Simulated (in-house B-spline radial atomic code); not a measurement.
**No²⁺: a fraction of an electron moved 5d → 6f**

How does the BP86 energy of No²⁺ change when part of an electron is moved 5d → 6f?

The numbers are computed with in-house B-spline radial atomic code version 1 (scalar-relativistic (spin-free one-electron X2C) BP86, spin-polarised, spherical fractional occupations, Fermi nucleus, basis-set limit), except any that are marked as measured or tabulated.

## Step 1: The system

| Item | Value |
| --- | --- |
| element | nobelium (Z = 102) |
| charge | +2 |
| electrons | 100 |
| configuration | [Rn] 5f14 |
| Hamiltonian | scalar-relativistic (X2C) |
| nucleus | Fermi, rms radius 5.899 fm |

Outer shells as boxes (Hund's rule):

[Rn] 5f14
```
[Rn] core
5f [↑↓][↑↓][↑↓][↑↓][↑↓][↑↓][↑↓]
```

Where spins are not typed, each open shell is filled with up spins first.

## Step 2: The start, at fraction 0

Input settings:

```ini
Z = 102
electrons = 100.0
configuration = [Rn] 5f14
hamiltonian = x2c
method = b88,p86
spin_polarised = True
nucleus = fermi
rms_radius = 5.8989240695087215
mass_number = 259
atomic_mass = 259.100998364
speed_of_light = 137.035999084
```

From the run's result record (rounded, not every field):

```text
status: converged
scf [iteration, energy, orbital gradient]:
  - [1, -36600.4334804, 2.21]
  - [2, -36602.657407, 0.278]
  - [3, -36603.5009965, 0.0847]
  - [4, -36603.6902338, 0.0405]
  - [5, -36603.4617476, 0.0873]
  - [6, -36603.7486847, 0.0204]
  - [7, -36603.7648384, 0.00285]
  - [8, -36603.7651486, 0.000274]
  - [9, -36603.7651509, 3.4e-06]
  - [10, -36603.7651509, 9.02e-07]
energy [hartree]: {"total": -36603.7651509, "kinetic": 47886.6703753, "nuclear": -97358.4043261, "coulomb": 13465.7938588, "xc": -597.825058953}
orbitals [hartree, bohr; up spins, the down spins are equal]:
  - ["name", "occ", "eps", "<r>", "<r^2>", "<1/r>", "r_max"]
  - ["1s up", 1.0, -5482.2794, 0.010607, 0.00016658, 179.66, 0.0055017]
  - ["2s up", 1.0, -1067.7696, 0.047541, 0.0027578, 43.839, 0.040584]
  - ["2p up", 3.0, -860.40287, 0.045875, 0.0026045, 28.616, 0.035054]
  - ["3s up", 1.0, -278.51109, 0.12527, 0.018141, 15.107, 0.11675]
  - ["3p up", 3.0, -222.02826, 0.1313, 0.020142, 11.157, 0.12127]
  - ["3d up", 5.0, -176.41911, 0.12148, 0.017249, 9.8583, 0.10022]
  - ["4s up", 1.0, -75.321314, 0.27006, 0.082535, 6.301, 0.25912]
  - ["4p up", 3.0, -56.832835, 0.29394, 0.098294, 4.9549, 0.28035]
  - ["4d up", 5.0, -39.684343, 0.3057, 0.1075, 4.3566, 0.28448]
  - ["5s up", 1.0, -17.792533, 0.54638, 0.33408, 2.8118, 0.52498]
  - ["5p up", 3.0, -11.784634, 0.61807, 0.42917, 2.2623, 0.58618]
  - ["4f up", 7.0, -23.215229, 0.29486, 0.1008, 3.9931, 0.24234]
  - ["5d up", 5.0, -5.9124122, 0.71713, 0.5845, 1.8691, 0.65576]
  - ["6s up", 1.0, -2.8792158, 1.2098, 1.638, 1.1377, 1.1]
  - ["6p up", 3.0, -1.5163609, 1.5417, 2.6825, 0.84203, 1.3443]
  - ["5f up", 7.0, -0.76459351, 1.0497, 1.362, 1.2825, 0.78627]
sum_r [bohr^k]: {"-1": 1019.417, "1": 50.47223, "2": 51.11986}
```

Run time: 0.35 s. Hardware: 1 thread, shared host.

## Step 3: 0.125 electron moved 5d → 6f

Settings: those of step 2 with these lines changed.

```diff
@@ -2,3 +2,3 @@
 electrons = 100.0
-configuration = [Rn] 5f14
+configuration = [Xe] 4f14 5d9.875 5f14 6s2 6p6 6f0.125
 hamiltonian = x2c
```

From the record:

```text
status: converged
scf [iteration, energy, orbital gradient]:
  - [1, -36599.7374359, 2.21]
  - [2, -36602.1907289, 0.284]
  - [3, -36602.8768488, 0.0768]
  - [4, -36603.0013074, 0.0386]
  - [5, -36602.8812756, 0.0655]
  - [6, -36603.0237854, 0.0221]
  - [7, -36603.0424901, 0.00283]
  - [8, -36603.0427895, 0.000157]
  - [9, -36603.0427903, 2.66e-06]
  - [10, -36603.0427903, 1.14e-06]
  - [11, -36603.0427903, 3.8e-07]
energy [hartree]: {"total": -36603.0427903, "kinetic": 47885.9877098, "nuclear": -97350.436703, "coulomb": 13459.1253945, "xc": -597.719191541}
orbitals [hartree, bohr; first row names the columns]:
  - ["name", "occ", "eps", "<r>"]
  - ["1s up", 1.0, -5482.3585, 0.010607]
  - ["1s down", 1.0, -5482.3584, 0.010607]
  - ["2s up", 1.0, -1067.849, 0.047541]
  - ["2s down", 1.0, -1067.8477, 0.047541]
  - ["2p up", 3.0, -860.48233, 0.045874]
  - ["2p down", 3.0, -860.48119, 0.045874]
  - ["3s up", 1.0, -278.58427, 0.12527]
  - ["3s down", 1.0, -278.58364, 0.12527]
  - ["3p up", 3.0, -222.10133, 0.1313]
  - ["3p down", 3.0, -222.10066, 0.1313]
  - ["3d up", 5.0, -176.49293, 0.12148]
  - ["3d down", 5.0, -176.49189, 0.12148]
  - ["4s up", 1.0, -75.393155, 0.27006]
  - ["4s down", 1.0, -75.391962, 0.27006]
  - ["4p up", 3.0, -56.904438, 0.29394]
  - ["4p down", 3.0, -56.903379, 0.29394]
  - ["4d up", 5.0, -39.755953, 0.30569]
  - ["4d down", 5.0, -39.754728, 0.30569]
  - ["5s up", 1.0, -17.861464, 0.54631]
  - ["5s down", 1.0, -17.8572, 0.54629]
  - ["5p up", 3.0, -11.851903, 0.61792]
  - ["5p down", 3.0, -11.847181, 0.61792]
  - ["4f up", 7.0, -23.286455, 0.29485]
  - ["4f down", 7.0, -23.285178, 0.29485]
  - ["5d up", 5.0, -5.9768744, 0.7167]
  - ["5d down", 4.875, -5.9723709, 0.71677]
  - ["5f up", 7.0, -0.82031547, 1.0415]
  - ["5f down", 7.0, -0.81746309, 1.0426]
  - ["6s up", 1.0, -2.9298511, 1.2076]
  - ["6s down", 1.0, -2.9285958, 1.2079]
  - ["6p up", 3.0, -1.5600511, 1.5352]
  - ["6p down", 3.0, -1.5595244, 1.5355]
  - ["6f up", 0.125, -0.17388952, 7.4854]
sum_r [bohr^k]: {"-1": 1019.339, "1": 51.16298, "2": 58.26572}
energy_minus_base [hartree]: 0.722360591
```

Run time: 0.27 s. Hardware: 1 thread, shared host.

energy_minus_base is the energy less that of the reference run.

## Step 4: 0.25 electron moved 5d → 6f

Settings: those of step 3 with these lines changed.

```diff
@@ -2,3 +2,3 @@
 electrons = 100.0
-configuration = [Xe] 4f14 5d9.875 5f14 6s2 6p6 6f0.125
+configuration = [Xe] 4f14 5d9.75 5f14 6s2 6p6 6f0.25
 hamiltonian = x2c
```

From the record:

```text
status: converged
scf [iteration, energy, orbital gradient]:
  - [1, -36599.0276756, 2.21]
  - [2, -36601.6470267, 0.276]
  - [3, -36602.2106317, 0.0792]
  - [4, -36602.2925602, 0.0371]
  - [5, -36602.232984, 0.0463]
  - [6, -36602.2955982, 0.0223]
  - [7, -36602.3148855, 0.00264]
  - [8, -36602.3151423, 9.62e-05]
  - [9, -36602.3151428, 6.81e-06]
  - [10, -36602.3151429, 2.65e-06]
  - [11, -36602.3151429, 4.71e-07]
energy [hartree]: {"total": -36602.3151429, "kinetic": 47885.3019415, "nuclear": -97342.4950787, "coulomb": 13452.491728, "xc": -597.613733611}
orbitals [hartree, bohr; first row names the columns]:
  - ["name", "occ", "eps", "<r>"]
  - ["1s up", 1.0, -5482.4373, 0.010607]
  - ["1s down", 1.0, -5482.4372, 0.010607]
  - ["2s up", 1.0, -1067.9281, 0.047541]
  - ["2s down", 1.0, -1067.9256, 0.047541]
  - ["2p up", 3.0, -860.56158, 0.045874]
  - ["2p down", 3.0, -860.55931, 0.045874]
  - ["3s up", 1.0, -278.65728, 0.12527]
  - ["3s down", 1.0, -278.65601, 0.12527]
  - ["3p up", 3.0, -222.17423, 0.1313]
  - ["3p down", 3.0, -222.17288, 0.1313]
  - ["3d up", 5.0, -176.56658, 0.12148]
  - ["3d down", 5.0, -176.5645, 0.12148]
  - ["4s up", 1.0, -75.464796, 0.27005]
  - ["4s down", 1.0, -75.462408, 0.27006]
  - ["4p up", 3.0, -56.975839, 0.29393]
  - ["4p down", 3.0, -56.973717, 0.29393]
  - ["4d up", 5.0, -39.82736, 0.30569]
  - ["4d down", 5.0, -39.824907, 0.30568]
  - ["5s up", 1.0, -17.930152, 0.54625]
  - ["5s down", 1.0, -17.921611, 0.54621]
  - ["5p up", 3.0, -11.918903, 0.61776]
  - ["5p down", 3.0, -11.909447, 0.61777]
  - ["4f up", 7.0, -23.357482, 0.29484]
  - ["4f down", 7.0, -23.354924, 0.29483]
  - ["5d up", 5.0, -6.0410245, 0.71625]
  - ["5d down", 4.75, -6.0320065, 0.7164]
  - ["5f up", 7.0, -0.87567887, 1.0337]
  - ["5f down", 7.0, -0.8699318, 1.0357]
  - ["6s up", 1.0, -2.979874, 1.2054]
  - ["6s down", 1.0, -2.9773578, 1.2059]
  - ["6p up", 3.0, -1.6029818, 1.5288]
  - ["6p down", 3.0, -1.6019119, 1.5293]
  - ["6f up", 0.25, -0.18747049, 7.1367]
sum_r [bohr^k]: {"-1": 1019.261, "1": 51.77215, "2": 64.00419}
energy_minus_base [hartree]: 1.45000804
```

It took 0.26 s on 1 thread, shared host.

## Step 5: 0.375 electron moved 5d → 6f

Settings: those of step 4 with these lines changed.

```diff
@@ -2,3 +2,3 @@
 electrons = 100.0
-configuration = [Xe] 4f14 5d9.75 5f14 6s2 6p6 6f0.25
+configuration = [Xe] 4f14 5d9.625 5f14 6s2 6p6 6f0.375
 hamiltonian = x2c
```

From the record:

```text
status: converged
scf [iteration, energy, orbital gradient]:
  - [1, -36598.3034897, 2.21]
  - [2, -36601.0441888, 0.268]
  - [3, -36601.5146197, 0.0812]
  - [4, -36601.5694287, 0.036]
  - [5, -36601.5422949, 0.0318]
  - [6, -36601.5641362, 0.0211]
  - [7, -36601.5813464, 0.00243]
  - [8, -36601.5815614, 6.85e-05]
  - [9, -36601.5815617, 6.94e-06]
  - [10, -36601.5815618, 1.97e-06]
  - [11, -36601.5815618, 1.85e-07]
energy [hartree]: {"total": -36601.5815618, "kinetic": 47884.6123357, "nuclear": -97334.5843318, "coulomb": 13445.8985325, "xc": -597.508098186}
orbitals [hartree, bohr; first row names the columns]:
  - ["name", "occ", "eps", "<r>"]
  - ["1s up", 1.0, -5482.5158, 0.010607]
  - ["1s down", 1.0, -5482.5157, 0.010607]
  - ["2s up", 1.0, -1068.0071, 0.047541]
  - ["2s down", 1.0, -1068.0032, 0.047541]
  - ["2p up", 3.0, -860.64058, 0.045874]
  - ["2p down", 3.0, -860.63716, 0.045874]
  - ["3s up", 1.0, -278.73004, 0.12527]
  - ["3s down", 1.0, -278.72814, 0.12526]
  - ["3p up", 3.0, -222.24688, 0.1313]
  - ["3p down", 3.0, -222.24486, 0.1313]
  - ["3d up", 5.0, -176.63998, 0.12148]
  - ["3d down", 5.0, -176.63686, 0.12148]
  - ["4s up", 1.0, -75.536179, 0.27005]
  - ["4s down", 1.0, -75.532594, 0.27006]
  - ["4p up", 3.0, -57.046976, 0.29393]
  - ["4p down", 3.0, -57.04379, 0.29393]
  - ["4d up", 5.0, -39.898504, 0.30568]
  - ["4d down", 5.0, -39.89482, 0.30567]
  - ["5s up", 1.0, -17.998534, 0.54618]
  - ["5s down", 1.0, -17.985707, 0.54612]
  - ["5p up", 3.0, -11.985572, 0.61761]
  - ["5p down", 3.0, -11.971374, 0.61762]
  - ["4f up", 7.0, -23.428248, 0.29484]
  - ["4f down", 7.0, -23.424408, 0.29482]
  - ["5d up", 5.0, -6.1048005, 0.7158]
  - ["5d down", 4.625, -6.0912613, 0.71602]
  - ["5f up", 7.0, -0.9306326, 1.0263]
  - ["5f down", 7.0, -0.92194633, 1.0292]
  - ["6s up", 1.0, -3.0292296, 1.2032]
  - ["6s down", 1.0, -3.0254505, 1.204]
  - ["6p up", 3.0, -1.6451216, 1.5224]
  - ["6p down", 3.0, -1.6434831, 1.5232]
  - ["6f up", 0.375, -0.19821443, 6.834]
sum_r [bohr^k]: {"-1": 1019.184, "1": 52.31669, "2": 68.74586}
energy_minus_base [hartree]: 2.18358914
```

Run time: 0.27 s. Hardware: 1 thread, shared host.

## Step 6: 0.5 electron moved 5d → 6f

Settings: those of step 5 with these lines changed.

```diff
@@ -2,3 +2,3 @@
 electrons = 100.0
-configuration = [Xe] 4f14 5d9.625 5f14 6s2 6p6 6f0.375
+configuration = [Xe] 4f14 5d9.5 5f14 6s2 6p6 6f0.5
 hamiltonian = x2c
```

From the record:

```text
status: converged
scf [iteration, energy, orbital gradient]:
  - [1, -36597.5645942, 2.21]
  - [2, -36600.3944717, 0.261]
  - [3, -36600.7969908, 0.0831]
  - [4, -36600.8352745, 0.0351]
  - [5, -36600.8247264, 0.021]
  - [6, -36600.829165, 0.0181]
  - [7, -36600.8416571, 0.00225]
  - [8, -36600.8418407, 5.82e-05]
  - [9, -36600.8418409, 5.57e-06]
  - [10, -36600.8418409, 1.23e-06]
  - [11, -36600.8418409, 1.23e-07]
energy [hartree]: {"total": -36600.8418409, "kinetic": 47883.9184143, "nuclear": -97326.6986686, "coulomb": 13439.3406508, "xc": -597.402237435}
orbitals [hartree, bohr; first row names the columns]:
  - ["name", "occ", "eps", "<r>"]
  - ["1s up", 1.0, -5482.594, 0.010607]
  - ["1s down", 1.0, -5482.5939, 0.010607]
  - ["2s up", 1.0, -1068.0858, 0.047541]
  - ["2s down", 1.0, -1068.0806, 0.047541]
  - ["2p up", 3.0, -860.71937, 0.045874]
  - ["2p down", 3.0, -860.71481, 0.045874]
  - ["3s up", 1.0, -278.8026, 0.12526]
  - ["3s down", 1.0, -278.80007, 0.12526]
  - ["3p up", 3.0, -222.31934, 0.1313]
  - ["3p down", 3.0, -222.31664, 0.1313]
  - ["3d up", 5.0, -176.7132, 0.12148]
  - ["3d down", 5.0, -176.70903, 0.12148]
  - ["4s up", 1.0, -75.60735, 0.27005]
  - ["4s down", 1.0, -75.602566, 0.27005]
  - ["4p up", 3.0, -57.117898, 0.29393]
  - ["4p down", 3.0, -57.113646, 0.29393]
  - ["4d up", 5.0, -39.969431, 0.30567]
  - ["4d down", 5.0, -39.964513, 0.30567]
  - ["5s up", 1.0, -18.066657, 0.54611]
  - ["5s down", 1.0, -18.049533, 0.54604]
  - ["5p up", 3.0, -12.051957, 0.61745]
  - ["5p down", 3.0, -12.033005, 0.61746]
  - ["4f up", 7.0, -23.498801, 0.29483]
  - ["4f down", 7.0, -23.493677, 0.29481]
  - ["5d up", 5.0, -6.1682519, 0.71534]
  - ["5d down", 4.5, -6.1501811, 0.71564]
  - ["5f up", 7.0, -0.98523397, 1.0193]
  - ["5f down", 7.0, -0.97356372, 1.0229]
  - ["6s up", 1.0, -3.0779836, 1.201]
  - ["6s down", 1.0, -3.0729365, 1.202]
  - ["6p up", 3.0, -1.6865525, 1.5161]
  - ["6p down", 3.0, -1.6843195, 1.5171]
  - ["6f up", 0.5, -0.20756788, 6.5707]
sum_r [bohr^k]: {"-1": 1019.107, "1": 52.80997, "2": 72.74674}
energy_minus_base [hartree]: 2.92330997
```

Wall time 0.27 s (1 thread, shared host).

[end of part 1 of 2]
